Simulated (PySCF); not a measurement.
# CH₃FO₂Si: core binding energies at several levels of theory

Aim: compute the core binding energies of CH₃FO₂Si (`O=CO[SiH2]F`) at several levels, and see how far they spread and what each costs.

Computed with PySCF 2.14.0, with density-fitted response routines of our own, on a single molecule in the gas phase. Atoms are numbered from 0 throughout.

## 1. The molecule as given

8 atoms, charge 0, multiplicity 1; geometry from: GFN2-xTB. The atoms were then displaced at random by about 0.01 Å, so the start is not that level's minimum.

Bonds of the start (Å): O0–C1 1.21, C1–O2 1.33, O2–Si3 1.60, Si3–F4 1.61, C1–H5 1.11, Si3–H6 1.46, Si3–H7 1.45.

## 2. Relaxing the molecule at PBE0-D3(BJ)/def2-SVP

The job: settings as JSON, then the geometry in Å.

```
{"job": {"xc": "PBE0", "basis": "def2-SVP", "d3": "d3bj", "grid": 1, "shake": 0.01, "kind": "geom"}, "charge": 0, "multiplicity": 1}
O      1.696170    -1.034810    -0.543140
C      1.509480     0.084470    -0.114050
O      0.336240     0.619040     0.192200
Si    -1.096730    -0.091910     0.062810
F     -2.029810     1.100830     0.602650
H      2.331920     0.805120     0.081540
H     -1.239240    -1.199830     0.995160
H     -1.452910    -0.302040    -1.329630
```

On the command line:

```console
OMP_NUM_THREADS=1 python probes_run.py task.json out
```

This one command runs all jobs of the session in turn.

The log of the run:

```text
step   0  E = -579.05027295  max force = 0.052548
step   1  E = -579.05811109  max force = 0.012030
step   2  E = -579.05416714  max force = 0.036211
step   3  E = -579.05779872  max force = 0.012116
step   4  E = -579.05834764  max force = 0.005108
step   5  E = -579.05856094  max force = 0.001802
step   6  E = -579.05858578  max force = 0.001622
step   7  E = -579.05860289  max force = 0.001308
step   8  E = -579.05860280  max force = 0.001475
step   9  E = -579.05861258  max force = 0.000420
optimisation converged
```

Run time: 20 s. Hardware: 1 thread of Arm Neoverse V2, shared host; peak memory 0.38 GiB.

Along the way: (the energy doesn't fall at every step)

| step | energy from step 0 (eV) | largest force component (eV/Å) |
| --- | --- | --- |
| 0 | 0.0000 | 2.7021 |
| 1 | -0.2133 | 0.6186 |
| 2 | -0.1060 | 1.8620 |
| 3 | -0.2048 | 0.6230 |
| 4 | -0.2197 | 0.2627 |
| 5 | -0.2255 | 0.0927 |
| 6 | -0.2262 | 0.0834 |
| 7 | -0.2267 | 0.0673 |
| 8 | -0.2267 | 0.0758 |
| 9 | -0.2269 | 0.0216 |

Distances of close pairs at the start and the end, largest changes first:

```csv
bond,before (Å),after (Å),change (Å)
O2–Si3,1.605,1.711,+0.107
Si3–H7,1.453,1.478,+0.026
Si3–H6,1.455,1.478,+0.023
O0–C1,1.213,1.201,-0.012
Si3–F4,1.608,1.613,+0.006
C1–O2,1.325,1.328,+0.002
C1–H5,1.111,1.109,-0.002
```

The next job starts from the end point, and lists it.

```csv
at the end point,value
point group (found at 0.08 Å tolerance),Cs
"rotational constants (GHz, main isotopes)","13.841, 2.347, 2.058"
dipole moment (D),0.46
```

## 3. X-ray photoelectron lines: SCAN, X2C

The job: settings as JSON, then the geometry in Å.

```
{"job": {"kind": "xps"}, "charge": 0, "multiplicity": 1}
O      1.443357    -1.042104    -0.529617
C      1.489752     0.085072    -0.117105
O      0.412963     0.778966     0.231749
Si    -1.082122    -0.040448     0.082732
F     -2.138197     1.059227     0.609870
H      2.422088     0.670418     0.015669
H     -1.123080    -1.204368     0.993084
H     -1.369845    -0.325922    -1.338829
```

Level: delta-SCF UKS SCAN, pcX-2 on the ionised atom, pcseg-1 elsewhere, spin-free X2C.

The log of the run:

```text
ground state, core basis on atom 0 (O), 120 functions
  cycle   1  E = -580.23932978  |g| = 1.03e+00
  cycle   2  E = -579.50723132  |g| = 2.19e+00
  cycle   3  E = -580.38208502  |g| = 4.69e-01
  cycle   4  E = -580.42234784  |g| = 1.20e-01
  cycle   5  E = -580.42482636  |g| = 2.27e-02
  cycle   6  E = -580.42490819  |g| = 1.27e-02
  cycle   7  E = -580.42494103  |g| = 4.56e-03
  cycle   8  E = -580.42494258  |g| = 1.38e-03
  cycle   9  E = -580.42494393  |g| = 1.95e-04
  E(ground) = -580.45780924 Eh
hole in O 1s of atom 0
  cycle   1  E = -559.80449904  |g| = 2.22e+00
  cycle   2  E = -559.08575528  |g| = 2.35e+00
  cycle   3  E = -560.35727540  |g| = 8.26e-01
  cycle   4  E = -560.46917124  |g| = 6.30e-01
  cycle   5  E = -560.62151913  |g| = 7.33e-02
  cycle   6  E = -560.62297186  |g| = 4.10e-02
  cycle   7  E = -560.62356444  |g| = 9.75e-03
  cycle   8  E = -560.62358884  |g| = 5.23e-03
  cycle   9  E = -560.62360084  |g| = 7.35e-04
  cycle  10  E = -560.62360050  |g| = 2.08e-04
  E(ion) = -560.65791024 Eh   <S^2> = 0.7650   hole on atom = 1.000   binding energy = 538.783 eV
ground state, core basis on atom 1 (C), 120 functions
  cycle   1  E = -580.40264449  |g| = 8.48e-02
  cycle   2  E = -580.39838097  |g| = 1.61e-01
  cycle   3  E = -580.40318370  |g| = 3.31e-02
  cycle   4  E = -580.40335274  |g| = 1.63e-02
  cycle   5  E = -580.40340189  |g| = 1.29e-03
  cycle   6  E = -580.40340105  |g| = 3.41e-04
  E(ground) = -580.43874225 Eh
hole in C 1s of atom 1
  cycle   1  E = -569.00618277  |g| = 1.50e+00
  cycle   2  E = -566.69675944  |g| = 2.43e+00
  cycle   3  E = -569.27008082  |g| = 7.79e-01
  cycle   4  E = -569.37753364  |g| = 6.43e-01
  cycle   5  E = -569.45730814  |g| = 4.47e-01
  cycle   6  E = -569.52973673  |g| = 1.48e-01
  cycle   7  E = -569.53903612  |g| = 2.06e-02
  cycle   8  E = -569.53925332  |g| = 6.05e-03
  cycle   9  E = -569.53927500  |g| = 3.48e-03
  cycle  10  E = -569.53928438  |g| = 1.95e-03
  cycle  11  E = -569.53929025  |g| = 9.41e-04
  cycle  12  E = -569.53929304  |g| = 3.39e-04
  E(ion) = -569.57345359 Eh   <S^2> = 0.7910   hole on atom = 1.000   binding energy = 295.660 eV
ground state, core basis on atom 2 (O), 120 functions
  cycle   1  E = -580.42883984  |g| = 1.09e-01
  cycle   2  E = -580.42506559  |g| = 1.55e-01
  cycle   3  E = -580.42862402  |g| = 6.95e-02
  cycle   4  E = -580.42946311  |g| = 2.14e-02
  cycle   5  E = -580.42954795  |g| = 2.09e-03
  cycle   6  E = -580.42954641  |g| = 3.85e-04
  E(ground) = -580.46249670 Eh
hole in O 1s of atom 2
  cycle   1  E = -559.76790811  |g| = 2.23e+00
  cycle   2  E = -558.70679239  |g| = 2.57e+00
  cycle   3  E = -560.17850716  |g| = 1.01e+00
  cycle   4  E = -560.41295178  |g| = 6.76e-01
  cycle   5  E = -560.58646405  |g| = 9.67e-02
  cycle   6  E = -560.58825060  |g| = 6.52e-02
  cycle   7  E = -560.58961053  |g| = 1.27e-02
  cycle   8  E = -560.58966443  |g| = 3.49e-03
  cycle   9  E = -560.58966906  |g| = 6.85e-04
  cycle  10  E = -560.58966986  |g| = 2.31e-04
  E(ion) = -560.62252742 Eh   <S^2> = 0.7626   hole on atom = 1.000   binding energy = 539.873 eV
ground state, core basis on atom 3 (Si), 131 functions
  cycle   1  E = -580.50354992  |g| = 3.08e-01
  cycle   2  E = -580.49775870  |g| = 2.10e-01
  cycle   3  E = -580.49486977  |g| = 2.36e-01
  cycle   4  E = -580.50502135  |g| = 5.91e-02
  cycle   5  E = -580.50566616  |g| = 1.19e-02
  cycle   6  E = -580.50569091  |g| = 1.49e-03
  cycle   7  E = -580.50569125  |g| = 6.03e-04
  cycle   8  E = -580.50569034  |g| = 2.79e-04
  E(ground) = -580.50052209 Eh
hole in Si 1s of atom 3
  cycle   1  E = -511.49986564  |g| = 4.35e+00
  cycle   2  E = -510.75278018  |g| = 2.48e+00
  cycle   3  E = -510.92362121  |g| = 1.71e+00
  cycle   4  E = -512.42179636  |g| = 5.36e-01
  cycle   5  E = -512.41521256  |g| = 5.44e-01
  cycle   6  E = -512.52894059  |g| = 1.01e-01
  cycle   7  E = -512.53286156  |g| = 4.29e-02
  cycle   8  E = -512.53338747  |g| = 1.95e-02
  cycle   9  E = -512.53353208  |g| = 2.73e-03
  cycle  10  E = -512.53353371  |g| = 1.60e-03
  cycle  11  E = -512.53353511  |g| = 4.11e-04
  E(ion) = -512.53676883 Eh   <S^2> = 0.7522   hole on atom = 1.000   binding energy = 1849.388 eV
hole in Si 2p of atom 3
  cycle   1  E = -576.16786520  |g| = 1.23e+00
  cycle   2  E = -575.82137026  |g| = 1.30e+00
  cycle   3  E = -576.31005748  |g| = 6.16e-01
  cycle   4  E = -576.44700982  |g| = 2.55e-01
  cycle   5  E = -576.46409550  |g| = 1.49e-01
  cycle   6  E = -576.47238125  |g| = 4.19e-02
  cycle   7  E = -576.47304631  |g| = 1.14e-02
  cycle   8  E = -576.47309213  |g| = 3.52e-03
  cycle   9  E = -576.47309496  |g| = 2.28e-03
  cycle  10  E = -576.47309635  |g| = 2.56e-04
  E(ion) = -576.47927159 Eh   <S^2> = 0.7517   hole on atom = 1.003   binding energy = 109.424 eV
  2p3/2 = 109.273 eV   2p1/2 = 109.903 eV
ground state, core basis on atom 4 (F), 120 functions
  cycle   1  E = -580.44311377  |g| = 1.23e-01
  cycle   2  E = -580.44266441  |g| = 7.88e-02
  cycle   3  E = -580.44291608  |g| = 6.71e-02
  cycle   4  E = -580.44350128  |g| = 5.45e-03
  cycle   5  E = -580.44350809  |g| = 1.78e-03
  cycle   6  E = -580.44350922  |g| = 6.09e-04
  cycle   7  E = -580.44351129  |g| = 1.50e-04
  E(ground) = -580.48165995 Eh
hole in F 1s of atom 4
  cycle   1  E = -554.08598127  |g| = 2.58e+00
  cycle   2  E = -554.10359117  |g| = 2.08e+00
  cycle   3  E = -554.94037355  |g| = 3.16e-01
  cycle   4  E = -554.89368113  |g| = 4.37e-01
  cycle   5  E = -554.97016999  |g| = 5.70e-02
  cycle   6  E = -554.97122428  |g| = 2.50e-02
  cycle   7  E = -554.97148087  |g| = 8.22e-03
  cycle   8  E = -554.97150435  |g| = 2.73e-03
  cycle   9  E = -554.97150703  |g| = 4.84e-04
  E(ion) = -555.01566341 Eh   <S^2> = 0.7564   hole on atom = 1.000   binding energy = 692.965 eV
```

It took 17 s on 1 thread of Arm Neoverse V2, shared host; peak memory 0.4 GiB.

Binding energies by hole, beside the orbital energy of the ground state; the difference holds orbital relaxation and, for a density functional, its self-interaction error:

| hole | stands for | environment | ΔSCF (eV; 2p as the shell's mean) | −ε (eV) | ⟨S²⟩ |
| --- | --- | --- | --- | --- | --- |
| O1s on O0 | O0 | carbonyl oxygen | 538.78 | 517.1 | 0.765 |
| C1s on C1 | C1 | carbonyl carbon | 295.66 | 277.8 | 0.791 |
| O1s on O2 | O2 | oxygen bonded to C, Si | 539.87 | 518.2 | 0.763 |
| Si1s on Si3 | Si3 | silicon bonded to F, O, 2 H | 1849.39 | 1795.5 | 0.752 |
| Si2p on Si3 | Si3 | silicon bonded to F, O, 2 H | 109.48 | 98.2 | 0.752 |
| F1s on F4 | F4 | fluorine bonded to Si | 692.97 | 666.8 | 0.756 |

With the spin-orbit splitting: Si3 2p3/2 109.27, 2p1/2 109.90 eV. The table gives each 2p level as the mean over the whole 2p shell (two parts 2p3/2, one part 2p1/2), which differs a little from the single hole in the log.

## 4. Core-electron binding energies: B3LYP, X2C

Same as in step 3 but for these lines:

```diff
@@ -1,2 +1,2 @@
-{"job": {"kind": "xps"}, "charge": 0, "multiplicity": 1}
+{"job": {"kind": "xps", "xc": "B3LYP"}, "charge": 0, "multiplicity": 1}
 O      1.443357    -1.042104    -0.529617
```

With the program's defaults for keys left out, this is: delta-SCF UKS B3LYP, pcX-2 on the ionised atom, pcseg-1 elsewhere, spin-free X2C.

The log of the run:

```text
ground state, core basis on atom 0 (O), 120 functions
  cycle   1  E = -580.34239027  |g| = 1.07e+00
  cycle   2  E = -579.80234755  |g| = 2.01e+00
  cycle   3  E = -580.52370295  |g| = 3.39e-01
  cycle   4  E = -580.54364859  |g| = 1.02e-01
  cycle   5  E = -580.54540447  |g| = 1.49e-02
  cycle   6  E = -580.54544859  |g| = 5.54e-03
  cycle   7  E = -580.54545298  |g| = 1.90e-03
  cycle   8  E = -580.54545480  |g| = 4.77e-04
  E(ground) = -580.54536666 Eh
hole in O 1s of atom 0
  cycle   1  E = -559.93689556  |g| = 2.23e+00
  cycle   2  E = -559.42460167  |g| = 2.27e+00
  cycle   3  E = -560.59212554  |g| = 6.61e-01
  cycle   4  E = -560.64578183  |g| = 5.28e-01
  cycle   5  E = -560.75000648  |g| = 5.80e-02
  cycle   6  E = -560.75102990  |g| = 2.21e-02
  cycle   7  E = -560.75122845  |g| = 4.88e-03
  cycle   8  E = -560.75123472  |g| = 1.98e-03
  cycle   9  E = -560.75123701  |g| = 3.18e-04
  E(ion) = -560.75115316 Eh   <S^2> = 0.7582   hole on atom = 1.000   binding energy = 538.628 eV
ground state, core basis on atom 1 (C), 120 functions
  cycle   1  E = -580.52425816  |g| = 6.47e-02
  cycle   2  E = -580.52280070  |g| = 1.02e-01
  cycle   3  E = -580.52463327  |g| = 2.23e-02
  cycle   4  E = -580.52470045  |g| = 1.19e-02
  cycle   5  E = -580.52472624  |g| = 1.45e-03
  cycle   6  E = -580.52472757  |g| = 1.54e-04
  E(ground) = -580.52457435 Eh
hole in C 1s of atom 1
  cycle   1  E = -569.12811023  |g| = 1.50e+00
  cycle   2  E = -567.16857556  |g| = 2.28e+00
  cycle   3  E = -569.45762338  |g| = 6.40e-01
  cycle   4  E = -569.54838751  |g| = 5.30e-01
  cycle   5  E = -569.62523800  |g| = 2.68e-01
  cycle   6  E = -569.64913705  |g| = 1.06e-01
  cycle   7  E = -569.65324639  |g| = 1.14e-02
  cycle   8  E = -569.65331903  |g| = 2.94e-03
  cycle   9  E = -569.65333520  |g| = 1.79e-03
  cycle  10  E = -569.65334822  |g| = 8.15e-04
  cycle  11  E = -569.65335238  |g| = 5.69e-04
  cycle  12  E = -569.65335247  |g| = 3.01e-04
  E(ion) = -569.65323820 Eh   <S^2> = 0.7708   hole on atom = 1.000   binding energy = 295.824 eV
ground state, core basis on atom 2 (O), 120 functions
  cycle   1  E = -580.54899115  |g| = 7.12e-02
  cycle   2  E = -580.54846671  |g| = 6.53e-02
  cycle   3  E = -580.54887801  |g| = 4.33e-02
  cycle   4  E = -580.54918271  |g| = 1.17e-02
  cycle   5  E = -580.54920584  |g| = 1.09e-03
  cycle   6  E = -580.54920632  |g| = 1.26e-04
  E(ground) = -580.54915117 Eh
hole in O 1s of atom 2
  cycle   1  E = -559.90190667  |g| = 2.24e+00
  cycle   2  E = -559.13437636  |g| = 2.44e+00
  cycle   3  E = -560.46784267  |g| = 8.15e-01
  cycle   4  E = -560.58867487  |g| = 5.90e-01
  cycle   5  E = -560.71692745  |g| = 5.99e-02
  cycle   6  E = -560.71774983  |g| = 3.43e-02
  cycle   7  E = -560.71812926  |g| = 6.70e-03
  cycle   8  E = -560.71814495  |g| = 1.66e-03
  cycle   9  E = -560.71814580  |g| = 2.72e-04
  E(ion) = -560.71799937 Eh   <S^2> = 0.7573   hole on atom = 1.000   binding energy = 539.633 eV
ground state, core basis on atom 3 (Si), 131 functions
  cycle   1  E = -580.59874710  |g| = 1.81e-01
  cycle   2  E = -580.59746692  |g| = 1.20e-01
  cycle   3  E = -580.59792234  |g| = 1.02e-01
  cycle   4  E = -580.59972282  |g| = 2.62e-02
  cycle   5  E = -580.59983635  |g| = 7.48e-03
  cycle   6  E = -580.59984683  |g| = 5.86e-04
  cycle   7  E = -580.59984761  |g| = 1.48e-04
  E(ground) = -580.60009216 Eh
hole in Si 1s of atom 3
  cycle   1  E = -511.63355533  |g| = 4.38e+00
  cycle   2  E = -511.81147892  |g| = 2.10e+00
  cycle   3  E = -512.34018157  |g| = 8.95e-01
  cycle   4  E = -512.61157107  |g| = 4.50e-01
  cycle   5  E = -512.66502045  |g| = 2.17e-01
  cycle   6  E = -512.68245969  |g| = 6.38e-02
  cycle   7  E = -512.68390318  |g| = 1.32e-02
  cycle   8  E = -512.68396910  |g| = 3.73e-03
  cycle   9  E = -512.68397372  |g| = 1.53e-03
  cycle  10  E = -512.68397455  |g| = 3.27e-04
  E(ion) = -512.68419187 Eh   <S^2> = 0.7516   hole on atom = 1.000   binding energy = 1848.086 eV
hole in Si 2p of atom 3
  cycle   1  E = -576.27075441  |g| = 1.23e+00
  cycle   2  E = -576.24366266  |g| = 1.03e+00
  cycle   3  E = -576.52977204  |g| = 3.54e-01
  cycle   4  E = -576.57280785  |g| = 1.19e-01
  cycle   5  E = -576.57592801  |g| = 7.02e-02
  cycle   6  E = -576.57766789  |g| = 2.37e-02
  cycle   7  E = -576.57788561  |g| = 3.44e-03
  cycle   8  E = -576.57789115  |g| = 6.73e-04
  cycle   9  E = -576.57789106  |g| = 5.28e-04
  cycle  10  E = -576.57789117  |g| = 1.36e-04
  E(ion) = -576.57810791 Eh   <S^2> = 0.7521   hole on atom = 1.003   binding energy = 109.444 eV
  2p3/2 = 109.299 eV   2p1/2 = 109.926 eV
ground state, core basis on atom 4 (F), 120 functions
  cycle   1  E = -580.57126258  |g| = 8.47e-02
  cycle   2  E = -580.57115294  |g| = 4.74e-02
  cycle   3  E = -580.57126775  |g| = 3.89e-02
  cycle   4  E = -580.57147493  |g| = 3.62e-03
  cycle   5  E = -580.57147605  |g| = 1.25e-03
  cycle   6  E = -580.57147824  |g| = 2.72e-04
  E(ground) = -580.57142280 Eh
hole in F 1s of atom 4
  cycle   1  E = -554.22410986  |g| = 2.60e+00
  cycle   2  E = -554.32441937  |g| = 2.05e+00
  cycle   3  E = -555.10448823  |g| = 2.30e-01
  cycle   4  E = -555.10674561  |g| = 1.59e-01
  cycle   5  E = -555.11615047  |g| = 2.68e-02
  cycle   6  E = -555.11638056  |g| = 1.11e-02
  cycle   7  E = -555.11642577  |g| = 2.99e-03
  cycle   8  E = -555.11642902  |g| = 6.49e-04
  cycle   9  E = -555.11642899  |g| = 1.53e-04
  E(ion) = -555.11632144 Eh   <S^2> = 0.7544   hole on atom = 1.000   binding energy = 692.669 eV
```

Run time: 21 s. Hardware: 1 thread of Arm Neoverse V2, shared host; peak memory 0.46 GiB.

Binding energies by hole, beside the orbital energy of the ground state; the difference holds orbital relaxation and, for a density functional, its self-interaction error:

```
       hole  stands for                  environment  ΔSCF (eV; 2p as the shell's mean)  −ε (eV)   ⟨S²⟩
  O1s on O0          O0              carbonyl oxygen                             538.63    521.4  0.758
  C1s on C1          C1              carbonyl carbon                             295.82    281.2  0.771
  O1s on O2          O2       oxygen bonded to C, Si                             539.63    522.4  0.757
Si1s on Si3         Si3  silicon bonded to F, O, 2 H                            1848.09   1805.0  0.752
Si2p on Si3         Si3  silicon bonded to F, O, 2 H                             109.51    100.7  0.752
  F1s on F4          F4        fluorine bonded to Si                             692.67    672.3  0.754
```

With the spin-orbit splitting: Si3 2p3/2 109.30, 2p1/2 109.93 eV. The table gives each 2p level as the mean over the whole 2p shell (two parts 2p3/2, one part 2p1/2), which differs a little from the single hole in the log.

(Part 1 of 4 ends here.)
